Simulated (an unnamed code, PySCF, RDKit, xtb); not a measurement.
# CH6BFN+: a search for the lowest isomer

Only the formula CH6BFN+ is given (charge +1). Aim: find the structure of lowest free energy at 298.15 K, then its properties.

The funnel: GFN2-xTB relaxations, single points with a density functional, relaxations at B3LYP-D3(BJ)/def2-SVP, harmonic vibrations, and a last energy at a higher level. All values are calculated.

7 further runs of the same task are left out: 7 set aside as unsound or not needed.

### 1 Possible bonding patterns

All bonding patterns within simple valence rules are listed by program: one Lewis structure each, at most two rings and one unusual centre or charged pair. O–O, O–halogen and N–halogen bonds and N–N–N chains are not drawn. That gives 12 candidates.

| label | SMILES | spin |
| --- | --- | --- |
| c121 | [NH3+]BCF | singlet |
| c187 | [CH2+][NH2+][BH2-]F | singlet |
| c273 | [BH3-][NH2+][CH+]F | singlet |
| c303 | [BH3-][C+]([NH3+])F | singlet |
| c412 | [NH3+][BH2-][CH+]F | singlet |
| c430 | B[NH2+]CF | singlet |
| c462 | B[C@H]([NH3+])F | singlet |
| c534 | [NH3+]CBF | singlet |
| c671 | C[NH2+]BF | singlet |
| c726 | [NH3+][CH+][BH2-]F | singlet |
| c750 | [CH2+][B@H-]([NH3+])F | singlet |
| c967 | CB([NH3+])F | singlet |

Candidates are built by distance geometry, with a force field where one applies, in up to four conformers (letters a to d).

### 2 Cheap relaxation of all starts

All 23 starts are relaxed the same way. One of them, c967a (enumerated, embedded by distance geometry and UFF), in full:

File start.xyz:

```xyz
10
c967a
C     -0.829768     0.396898     0.561452
B      0.661604     0.839421     0.812096
F      1.540399     1.200527    -0.281349
N      1.215651     0.874601     2.295568
H     -1.070311     0.435302    -0.494184
H     -0.969617    -0.631998     0.964823
H     -1.510384     1.168650     1.080949
H      1.119624    -0.117410     2.680207
H      2.219461     1.165557     2.264690
H      0.638392     1.549627     2.809145
```

Run with:

```bash
$ xtb start.xyz --gfn 2 --opt --chrg 1
```

Log, cut to the lines that bear on the results:

```text
* xtb version 6.7.1
[...]
          :  # basis functions                  22          :
[...]
          :  # electrons                        24          :
[...]
          :  Hamiltonian                  GFN2-xTB          :
[...]
          :  net charge                          1          :
          :  unpaired electrons                  0          :
[...]
   *** convergence criteria satisfied after 12 iterations ***
[...]
   *** GEOMETRY OPTIMIZATION CONVERGED AFTER 7 ITERATIONS ***
[...]
   *** convergence criteria satisfied after 3 iterations ***
[...]
         ::                     SUMMARY                     ::
         :::::::::::::::::::::::::::::::::::::::::::::::::::::
         :: total energy             -13.703109862296 Eh    ::
         :: gradient norm              0.000584413694 Eh/a0 ::
         :: HOMO-LUMO gap              5.408508484733 eV    ::
         ::.................................................::
         :: SCC energy               -13.844749608003 Eh    ::
         :: -> isotropic ES            0.143194150528 Eh    ::
         :: -> anisotropic ES         -0.008988291563 Eh    ::
         :: -> anisotropic XC          0.003172936735 Eh    ::
         :: -> dispersion             -0.002789957919 Eh    ::
         :: repulsion energy           0.141639745706 Eh    ::
         :: add. restraining           0.000000000000 Eh    ::
         :: total charge               1.000000000000 e     ::
         :::::::::::::::::::::::::::::::::::::::::::::::::::::
[...]
        12        2.0000           -0.6463072             -17.5869 (HOMO)
        13                         -0.4475482             -12.1784 (LUMO)
[...]
          | TOTAL ENERGY              -13.703109862296 Eh   |
          | GRADIENT NORM               0.000584413694 Eh/α |
          | HOMO-LUMO GAP               5.408508484733 eV   |
           -------------------------------------------------
[...]
```

### 3 What the search left

23 of the 23 relaxations converged; 6 ended on a minimum already found. 17 distinct structures remain:

| label | start | SMILES after | spin | energy (kcal/mol) | note |
| --- | --- | --- | --- | --- | --- |
| c750a | drawn | CB([NH3+])F | singlet | 0.0 | bonds changed |
| c967a | drawn | CB([NH3+])F | singlet | 0.5 |  |
| c671c | drawn | C[NH2+]BF | singlet | 2.4 |  |
| c187a | drawn | C[NH2+]BF | singlet | 2.8 | bonds changed |
| c534c | drawn | [NH3+]CBF | singlet | 14.7 |  |
| c534a | drawn | [NH3+]CBF | singlet | 17.2 |  |
| c187b | drawn | BF.C=[NH2+] | singlet | 37.0 | fell apart |
| c121a | drawn | [NH3+]BCF | singlet | 38.3 |  |
| c430a | drawn | B[NH2+]CF | singlet | 44.0 |  |
| c412a | drawn | [NH3+]BCF | singlet | 44.7 | bonds changed |
| c430b | drawn | B[NH2+]CF | singlet | 45.2 |  |
| c462a | drawn | B[C@H]([NH3+])F | singlet | 60.2 |  |
| c412c | drawn | [NH3+][BH2-][CH+]F | singlet | 60.9 |  |
| c412b | drawn | [NH3+][BH2-][CH+]F | singlet | 62.9 |  |
| c273b | drawn | [BH4][NH][CH][F] ‡ | singlet | 65.8 | bonds changed |
| c726b | drawn | [NH3+][CH+][BH2-]F | singlet | 76.9 |  |
| c303a | drawn | [BH3-][C+]([NH3+])F | singlet | 92.7 |  |

‡ marks the bonded skeleton alone, with all bonds drawn single: no Lewis structure was assigned that passes a check against the bond lengths.

### 4 Single points on the low minima

A choice of the minima (the low ones first, few conformers of a pattern, up to a cap) and the lowest that fell apart get a single point at r2SCAN-D4/def2-SVP on the tight-binding geometry, and one at HF/STO-3G for comparison. The lowest singlets are also tried as triplets at the same geometry (label ending in t). The first, c750a:

File input.yaml:

```yaml
crystal:
  periodic: [false, false, false]
  atoms:
    - {symbol: C, position_ang: [-0.874264, 0.002321, 1.397337]}
    - {symbol: B, position_ang: [0.623133, 0.244935, 1.134197]}
    - {symbol: F, position_ang: [1.509255, -0.645638, 0.833556]}
    - {symbol: "N", position_ang: [1.273836, 1.668757, 1.214045]}
    - {symbol: H, position_ang: [-1.497278, 0.891242, 1.392307]}
    - {symbol: H, position_ang: [-1.290936, -0.715174, 0.689295]}
    - {symbol: H, position_ang: [-1.014617, -0.479557, 2.369469]}
    - {symbol: H, position_ang: [1.451882, 2.015543, 0.263155]}
    - {symbol: H, position_ang: [0.696419, 2.358818, 1.703525]}
    - {symbol: H, position_ang: [2.189067, 1.606430, 1.678033]}
basis:
  gaussian: {orbitals: def2-SVP}
total_charge: 1
hamiltonian: {xc: r2scan, dispersion: d4}
scf: {lower_state_search: off}
```

Run with:

```bash
$ dft run input.yaml --threads 2 --pin off --max-ram 4350MiB --events-out events.jsonl --progress --plain --runs-dir runs
```

Log, cut to the lines that bear on the results:

```text
Warning: RAYON_NUM_THREADS=2 ignored (pool sized by the plan → 2); use --threads N
Functional definition: r2SCAN
  name "r2SCAN"
[...]
980 factors; their error is unknown
[...]
mean field -6005.99009084 eV, -220.7160648321 hartree, gradient 3.1e-7 eV, S^2 0.000000; 0 other end points of the search recorded, 0 dependent functions left out
reference -6005.99009932 eV, -220.7160651437 hartree; 16, 16 occupied and 70, 70 virtual orbitals, 980 factors
Total energy: -6006.01750037 eV, -220.7170721137 hartree
Checks for a lower state left out: stability, starts, cluster_reference, orbital_swaps, neighbouring_geometries, increment
```

It took 1.3 s on 2 threads of Arm Neoverse V1, shared host.

Relative energies in kcal/mol, each column from its lowest structure that stays in one piece:

| label | SMILES | spin | GFN2-xTB | HF/STO-3G | r2SCAN-D4/def2-SVP |
| --- | --- | --- | --- | --- | --- |
| c750a | CB([NH3+])F | singlet | 0.0 | 0.9 | 0.0 |
| c967a | CB([NH3+])F | singlet | 0.5 | 0.0 | 0.2 |
| c187a | C[NH2+]BF | singlet | 2.8 | 13.0 | 23.0 |
| c671c | C[NH2+]BF | singlet | 2.4 | 14.5 | 23.5 |
| c534c | [NH3+]CBF | singlet | 14.7 | 30.9 | 29.6 |
| c534a | [NH3+]CBF | singlet | 17.2 | 30.7 | 31.8 |
| c187b | BF.C=[NH2+] | singlet | 37.0 | 85.0 | 64.2 |
| c750at | CB([NH3+])F | triplet | – | – | 156.3 |
| c187at | C[NH2+]BF | triplet | – | – | 174.8 |

(Part 1 of 3 ends here.)
